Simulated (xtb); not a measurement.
**GFN0-xTB run of InSiH4OF (SMILES O[SiH](F)[InH2])**

What is the energy change on altering one bond length of InSiH4OF at GFN0-xTB? 

The results are computed with xtb 6.7.1.

19 further runs of the same task are left out: 19 set aside as unsound or not needed.

## 1. The structure to begin with

InSiH4OF has 8 atoms, charge 0, and is taken as a singlet. As SMILES, `O[SiH](F)[InH2]`. Geometry: a GFN2-xTB relaxation, a rough one for these elements and not checked as a minimum. This is one conformer, not always the lowest.

Bond lengths: O1–Si2 1.625 Å, Si2–F3 1.627 Å, Si2–In4 2.577 Å, O1–H5 0.958 Å, Si2–H6 1.469 Å, In4–H7 1.768 Å, In4–H8 1.768 Å. Angles: O1–Si2–F3 106.6°, O1–Si2–In4 97.0°, F3–Si2–In4 111.2°, O1–Si2–H6 112.0°, F3–Si2–H6 100.2°, In4–Si2–H6 128.6°, Si2–O1–H5 121.5°, Si2–In4–H7 123.0°, Si2–In4–H8 125.2°, H7–In4–H8 111.7°.

## 2. Energy and forces at GFN0-xTB

The input, .CHRG:

```
0
```

The input, .UHF:

```
0
```

The input, coord:

```
$coord angs
    -1.0541800     0.9636800    -0.9015700  O
    -0.1687400     0.7937700     0.4503000  Si
    -1.2227700     0.5899400     1.6732100  F
     0.9580700    -1.4336200    -0.1893400  In
    -1.7967900     1.5680300    -0.9417000  H
     0.4616400     2.0568300     0.8566200  H
     2.7121300    -1.6543100    -0.2064800  H
     0.1106500    -2.8843200    -0.7410400  H
$end
```

Launch:

```console
$ xtb coord --grad --gfn 0 --parallel 1 > run.log
```

The program printed:

```text
* xtb version 6.7.1
[...]
          :  # basis functions                  36          :
[...]
          :  # electrons                        24          :
[...]
 Zeroth order Hamiltonian       ...        0 min,  0.000 sec ( 14.106%)
[...]
         ::                     SUMMARY                     ::
         :::::::::::::::::::::::::::::::::::::::::::::::::::::
         :: total energy             -12.501317498353 Eh    ::
         :: gradient norm              0.040288992333 Eh/a0 ::
         :: HOMO-LUMO gap              3.617655785315 eV    ::
         ::.................................................::
         :: H0 energy                -12.436590344095 Eh    ::
         :: repulsion energy           0.073152242354 Eh    ::
         :: electrostat energy        -0.136292475056 Eh    ::
         :: -> Gsolv                   0.000000000000 Eh    ::
         ::    -> Gsasa                0.000000000000 Eh    ::
         ::    -> Gshift               0.000000000000 Eh    ::
         :: dispersion energy         -0.001586921426 Eh    ::
         :: short-range corr.         -0.000000000129 Eh    ::
         :: add. restraining           0.000000000000 Eh    ::
         :: total charge              -0.000000000000 e     ::
         :::::::::::::::::::::::::::::::::::::::::::::::::::::
[...]
        12        2.0000           -0.3972413             -10.8095 (HOMO)
        13                         -0.2642949              -7.1918 (LUMO)
[...]
     #   Z          covCN         q      C6AA      α(0)
     1   8 O        1.577    -0.769    29.441     7.336
     2  14 Si       3.321     0.619   148.820    23.747
     3   9 F        0.705    -0.296    12.339     4.048
     4  49 In       2.705     0.261   281.731    31.591
     5   1 H        0.809     0.362     0.559     1.174
     6   1 H        0.917    -0.088     5.154     3.551
     7   1 H        0.888    -0.054     4.211     3.212
     8   1 H        0.888    -0.035     3.765     3.037
[...]
     #   Z sym  total        # sym  WBO       # sym  WBO       # sym  WBO
 ---------------------------------------------------------------------------
     1   8 O    2.239 --     2 Si   1.202     5 H    0.960
     2  14 Si   3.985 --     1 O    1.202     3 F    0.997     6 H    0.836
                             4 In   0.758
     3   9 F    1.064 --     2 Si   0.997
     4  49 In   2.360 --     2 Si   0.758     8 H    0.740     7 H    0.735
     5   1 H    0.978 --     1 O    0.960
     6   1 H    0.934 --     2 Si   0.836
     7   1 H    0.848 --     4 In   0.735
     8   1 H    0.860 --     4 In   0.740
 ---------------------------------------------------------------------------
[...]
          | TOTAL ENERGY              -12.501317498353 Eh   |
          | GRADIENT NORM               0.040288992333 Eh/α |
          | HOMO-LUMO GAP               3.617655785315 eV   |
           -------------------------------------------------
[...]
```

Standard error:

```text
normal termination of xtb
```

Wall time 0.025 s (1 thread of AMD EPYC 9R45 (Zen 5), shared host).

## 3. The distorted shape at the same level

The input, mol.xyz:

```xyz
8

O     -0.83138     0.78236    -0.88953
Si     0.05406     0.61245     0.46234
F     -0.99997     0.40862     1.68525
In     1.18087    -1.61494    -0.17730
H     -1.79679     1.56803    -0.94170
H      0.68444     1.87551     0.86866
H      2.93493    -1.83563    -0.19444
H      0.33345    -3.06564    -0.72900
```

Launch:

```console
$ xtb mol.xyz --grad --gfn 0 -c 0 > mol.out
```

The program printed, shortened:

```text
* xtb version 6.7.1
[...]
          :  # basis functions                  36          :
[...]
          :  # electrons                        24          :
[...]
 Zeroth order Hamiltonian       ...        0 min,  0.000 sec ( 15.176%)
[...]
         ::                     SUMMARY                     ::
         :::::::::::::::::::::::::::::::::::::::::::::::::::::
         :: total energy             -12.477900936409 Eh    ::
         :: gradient norm              0.068722019735 Eh/a0 ::
         :: HOMO-LUMO gap              3.571705478851 eV    ::
         ::.................................................::
         :: H0 energy                -12.392828595410 Eh    ::
         :: repulsion energy           0.056004250089 Eh    ::
         :: electrostat energy        -0.139429413367 Eh    ::
         :: -> Gsolv                   0.000000000000 Eh    ::
         ::    -> Gsasa                0.000000000000 Eh    ::
         ::    -> Gshift               0.000000000000 Eh    ::
         :: dispersion energy         -0.001647177709 Eh    ::
         :: short-range corr.         -0.000000000013 Eh    ::
         :: add. restraining           0.000000000000 Eh    ::
         :: total charge               0.000000000000 e     ::
         :::::::::::::::::::::::::::::::::::::::::::::::::::::
[...]
        12        2.0000           -0.3990216             -10.8579 (HOMO)
        13                         -0.2677639              -7.2862 (LUMO)
[...]
     #   Z sym  total        # sym  WBO       # sym  WBO       # sym  WBO
 ---------------------------------------------------------------------------
     1   8 O    2.212 --     2 Si   1.204     5 H    0.923
     2  14 Si   4.017 --     1 O    1.204     3 F    0.996     6 H    0.837
                             4 In   0.751
     3   9 F    1.063 --     2 Si   0.996
     4  49 In   2.370 --     2 Si   0.751     8 H    0.742     7 H    0.736
     5   1 H    0.989 --     1 O    0.923
     6   1 H    0.934 --     2 Si   0.837
     7   1 H    0.849 --     4 In   0.736
     8   1 H    0.863 --     4 In   0.742
 ---------------------------------------------------------------------------
[...]
          | TOTAL ENERGY              -12.477900936409 Eh   |
          | GRADIENT NORM               0.068722019735 Eh/α |
          | HOMO-LUMO GAP               3.571705478851 eV   |
           -------------------------------------------------
[...]
```

Standard error:

```text
normal termination of xtb
```

It took 0.025 s on 1 thread of AMD EPYC 9R45 (Zen 5), shared host.

## 4. Summary of results

At GFN0-xTB:

| quantity | value |
| --- | --- |
| first shape: total energy | -12.50132 Eh |
| first shape: dipole moment | 4.70 D |
| first shape: HOMO energy | -10.81 eV |
| first shape: LUMO energy | -7.19 eV |
| first shape: HOMO–LUMO gap | 3.62 eV |
| first shape: dispersion energy | -4.17 kJ/mol |
| first shape: largest force on an atom | 1.274 eV/Å |
| first shape: mean polarisability (D4 model) | 77.7 bohr³ |
| distorted shape: total energy | -12.47790 Eh |
| distorted shape: dipole moment | 4.01 D |
| distorted shape: HOMO energy | -10.86 eV |
| distorted shape: LUMO energy | -7.29 eV |
| distorted shape: HOMO–LUMO gap | 3.57 eV |
| distorted shape: dispersion energy | -4.32 kJ/mol |
| distorted shape: largest force on an atom | 2.272 eV/Å |
| distorted shape: mean polarisability (D4 model) | 78.3 bohr³ |
| energy change with the O1–H5 bond stretched from 0.958 to 1.246 Å | 0.637 eV |

In words: With the O1–H5 bond stretched from 0.958 to 1.246 Å the energy rises by 0.64 eV (14.7 kcal/mol). The first shape isn't relaxed at this level, so the change isn't measured from a minimum. The largest force (first shape) is 1.27 eV/Å: the shape isn't a stationary point for this species at this level.
